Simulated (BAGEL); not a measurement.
# A workflow on SnH2Cl2 (SMILES [Cl][SnH2][Cl])

Aim: a single-point energy (HF/x2c-SVPall), then a single-point energy (NEVPT2(2,2)/x2c-SVPall) of SnH2Cl2. 

Program for the calculation: BAGEL 1.2.2.

1 further run of the same task is left out (set aside as unsound or not needed).

### Step 1. Starting point

SnH2Cl2: 5 atoms, total charge 0, spin state singlet. SMILES: `[Cl][SnH2][Cl]`. One bond was lengthened or shortened from a relaxed shape.

Bond lengths: Cl1–Sn2 2.316 Å, Sn2–Cl3 2.316 Å, Sn2–H4 1.695 Å, Sn2–H5 1.949 Å. Angles: Cl1–Sn2–Cl3 106.5°, Cl1–Sn2–H4 107.8°, Cl1–Sn2–H5 107.8°, Cl3–Sn2–H4 107.8°, Cl3–Sn2–H5 107.8°, H4–Sn2–H5 118.6°.

### Step 2. The energy at HF/x2c-SVPall (DKH2, density fitting with AutoAux) (run 1)

Input file input.json:

```json
{ "bagel": [

{
  "title": "molecule",
  "basis": "x2c-svpall.json",
  "df_basis": "x2c-svpall-autoaux.json",
  "dkh": true,
  "geometry": [
    { "atom": "Cl", "xyz": [    -3.70683385,    -0.84010987,     1.99346453 ] },
    { "atom": "Sn", "xyz": [     0.04937476,    -0.41813403,    -0.21354661 ] },
    { "atom": "Cl", "xyz": [    -0.78739596,     2.22445898,    -3.60088069 ] },
    { "atom": "H", "xyz": [     0.82378453,    -3.29694281,    -1.38649962 ] },
    { "atom": "H", "xyz": [     2.45853369,     1.29691904,     1.98307860 ] }
  ]
},

{
  "title": "hf"
},

{
  "title": "print",
  "file": "orbitals.molden",
  "orbitals": true
}

]}
```

The basis set x2c-SVPall is read from a file made from the Basis Set Exchange's data (not shown).

The run is started by

```bash
$ BAGEL_NUM_THREADS=1 BAGEL input.json > input.out
```

What it wrote:

```text
* using 1 threads per process

  ===============================================================
  ===============================================================

  *** Geometry ***

  { "atom" : "Cl", "xyz" : [     -3.706834,     -0.840110,      1.993465 ] },
  { "atom" : "Sn", "xyz" : [      0.049375,     -0.418134,     -0.213547 ] },
  { "atom" : "Cl", "xyz" : [     -0.787396,      2.224459,     -3.600881 ] },
  { "atom" : "H", "xyz" : [      0.823785,     -3.296943,     -1.386500 ] },
  { "atom" : "H", "xyz" : [      2.458534,      1.296919,      1.983079 ] },

  Number of auxiliary basis functions:      714

  Since a DF basis is specified, we compute 2- and 3-index integrals:
    o Being stored without compression. Storage requirement is 0.038 GB

  Number of basis functions:       82
  Number of electrons      :       86

    * METHOD: MOLECULE                             0.46

  *** RHF ***

  === Nuclear Repulsion ===
   469.6703635661

      * DIIS with orbital gradients will be used.

  === RHF iteration (x2c-svpall.json) ===
      0      -7094.15702257          0.00653277           0.24
      1      -7094.19909166          0.00288045           0.23
      2      -7094.20666708          0.00041166           0.24
      3      -7094.20695154          0.00008792           0.24
      4      -7094.20696581          0.00002725           0.24
      5      -7094.20696733          0.00000653           0.24
      6      -7094.20696743          0.00000143           0.24
      7      -7094.20696743          0.00000031           0.24
      8      -7094.20696743          0.00000009           0.23
      9      -7094.20696743          0.00000002           0.23
     10      -7094.20696743          0.00000001           0.23
    * SCF iteration converged.

    * Permanent dipole moment:
           (   -0.874751,     0.554246,    -0.152854) a.u.

    * METHOD: HF                                   3.17

    * METHOD: PRINT                                0.01

  ===============================================================
```

Run time: 3.9 s. Hardware: 1 thread of Arm Neoverse V2, shared host; peak memory 0.18 GiB.

### Step 3. A single-point energy at NEVPT2(2,2)/x2c-SVPall (DKH2, density fitting with AutoAux) (run 2)

Input file calc.json:

```json
{ "bagel" : [

{
  "title" : "molecule",
  "basis" : "x2c-svpall.json",
  "df_basis" : "x2c-svpall-autoaux.json",
  "angstrom" : false,
  "dkh" : true,
  "geometry" : [
    { "atom" : "Cl", "xyz" : [    -3.70683385,    -0.84010987,     1.99346453 ] },
    { "atom" : "Sn", "xyz" : [     0.04937476,    -0.41813403,    -0.21354661 ] },
    { "atom" : "Cl", "xyz" : [    -0.78739596,     2.22445898,    -3.60088069 ] },
    { "atom" : "H", "xyz" : [     0.82378453,    -3.29694281,    -1.38649962 ] },
    { "atom" : "H", "xyz" : [     2.45853369,     1.29691904,     1.98307860 ] }
  ]
},

{
  "title" : "hf"
},

{
  "title" : "nevpt2",
  "nstate" : 1,
  "nact" : 2,
  "nclosed" : 42,
  "active" : [36, 46],
  "maxiter" : 200,
  "natocc" : true,
  "ncore" : 28
},

{
  "title" : "print",
  "file" : "orbitals.molden",
  "orbitals" : true
}

]}
```

The basis set x2c-SVPall is read from a file made from the Basis Set Exchange's data (not shown).

The run is started by

```bash
$ BAGEL_NUM_THREADS=1 BAGEL calc.json > calc.out
```

What it wrote:

```text
* using 1 threads per process

  ===============================================================
  ===============================================================

  *** Geometry ***

  { "atom" : "Cl", "xyz" : [     -3.706834,     -0.840110,      1.993465 ] },
  { "atom" : "Sn", "xyz" : [      0.049375,     -0.418134,     -0.213547 ] },
  { "atom" : "Cl", "xyz" : [     -0.787396,      2.224459,     -3.600881 ] },
  { "atom" : "H", "xyz" : [      0.823785,     -3.296943,     -1.386500 ] },
  { "atom" : "H", "xyz" : [      2.458534,      1.296919,      1.983079 ] },

  Number of auxiliary basis functions:      714

  Since a DF basis is specified, we compute 2- and 3-index integrals:
    o Being stored without compression. Storage requirement is 0.038 GB

  Number of basis functions:       82
  Number of electrons      :       86

    * METHOD: MOLECULE                             0.44

  *** RHF ***

  === Nuclear Repulsion ===
   469.6703635661

      * DIIS with orbital gradients will be used.

  === RHF iteration (x2c-svpall.json) ===
      0      -7094.15702257          0.00653277           0.24
      1      -7094.19909166          0.00288045           0.24
      2      -7094.20666708          0.00041166           0.24
      3      -7094.20695154          0.00008792           0.24
      4      -7094.20696581          0.00002725           0.23
      5      -7094.20696733          0.00000653           0.24
      6      -7094.20696743          0.00000143           0.24
      7      -7094.20696743          0.00000031           0.24
      8      -7094.20696743          0.00000009           0.24
      9      -7094.20696743          0.00000002           0.24
     10      -7094.20696743          0.00000001           0.24
    * SCF iteration converged.

    * Permanent dipole moment:
           (   -0.874751,     0.554246,    -0.152854) a.u.

    * METHOD: HF                                   3.16

    * freezing 28 orbitals
  ---------------------------
      CASSCF calculation
  ---------------------------

    ==== Active orbitals : =====
         Orbital 36
         Orbital 46
    ============================

    * nstate   :      1
    * nclosed  :     42
    * nact     :      2
    * nvirt    :     38
  === CASSCF iteration (x2c-svpall.json) ===

    * Using the second-order algorithm

      0  0     -7094.20743751     7.06e-05      0.05

      1  0     -7094.20766955     5.37e-05      0.96

      2  0     -7094.20812486     7.11e-05      0.85

      3  0     -7094.21042748     2.25e-04      0.86

      4  0     -7094.21839477     7.47e-04      0.98

      5  0     -7094.22246570     3.62e-04      1.02

      6  0     -7094.22262291     4.29e-05      1.05

      7  0     -7094.22262564     1.37e-05      1.03

      8  0     -7094.22262577     3.77e-06      1.07

      9  0     -7094.22262578     9.72e-07      1.09

     10  0     -7094.22262578     2.44e-07      1.13

     11  0     -7094.22262578     6.09e-08      1.06

     12  0     -7094.22262578     1.51e-08      1.03

     13  0     -7094.22262578     3.76e-09      0.91

    * Second-order optimization converged. *

     guess   0:   closed 1.                   open ..

  === FCI iteration ===

      0  0     -7094.20671751     6.71e-02      0.00
      1  0     -7094.22260727     1.79e-03      0.00
      2  0 *   -7094.22262578     6.78e-16      0.00

     * ci vector, state   0, <S^2> = 0.0000
       2.     0.9930533730
       .2    -0.1176647714

  === DF-NEVPT2 calculation ===

    * 3-index integral transformation done
    * assembly done

      NEVPT2 correlation energy:   -0.3878073453      0.09

          (+0)     -0.3200392448
          (+0)'    -0.0270337332
          (+1)     -0.0088362051
          (+1)'    -0.0077891419
          (+2)     -0.0002610275
          (-1)     -0.0143109737
          (-1)'    -0.0016277575
          (-2)     -0.0079092615

      NEVPT2 total energy:       -7094.6104331227

    * METHOD: NEVPT2                              14.15

    * METHOD: PRINT                                0.01

  ===============================================================
```

Wall time 18 s (1 thread of Arm Neoverse V2, shared host); peak memory 0.21 GiB.

### Step 4. What came out

| quantity | value |
| --- | --- |
| run 1, HF/x2c-SVPall: total energy | -7094.20697 Eh |
| run 1, HF/x2c-SVPall: dipole moment | 2.66 D |
| run 1, HF/x2c-SVPall: HOMO energy | -11.78 eV |
| run 1, HF/x2c-SVPall: LUMO energy | 2.04 eV |
| run 1, HF/x2c-SVPall: HOMO–LUMO gap | 13.82 eV |
| run 2, NEVPT2(2,2)/x2c-SVPall: total energy | -7094.61043 Eh |
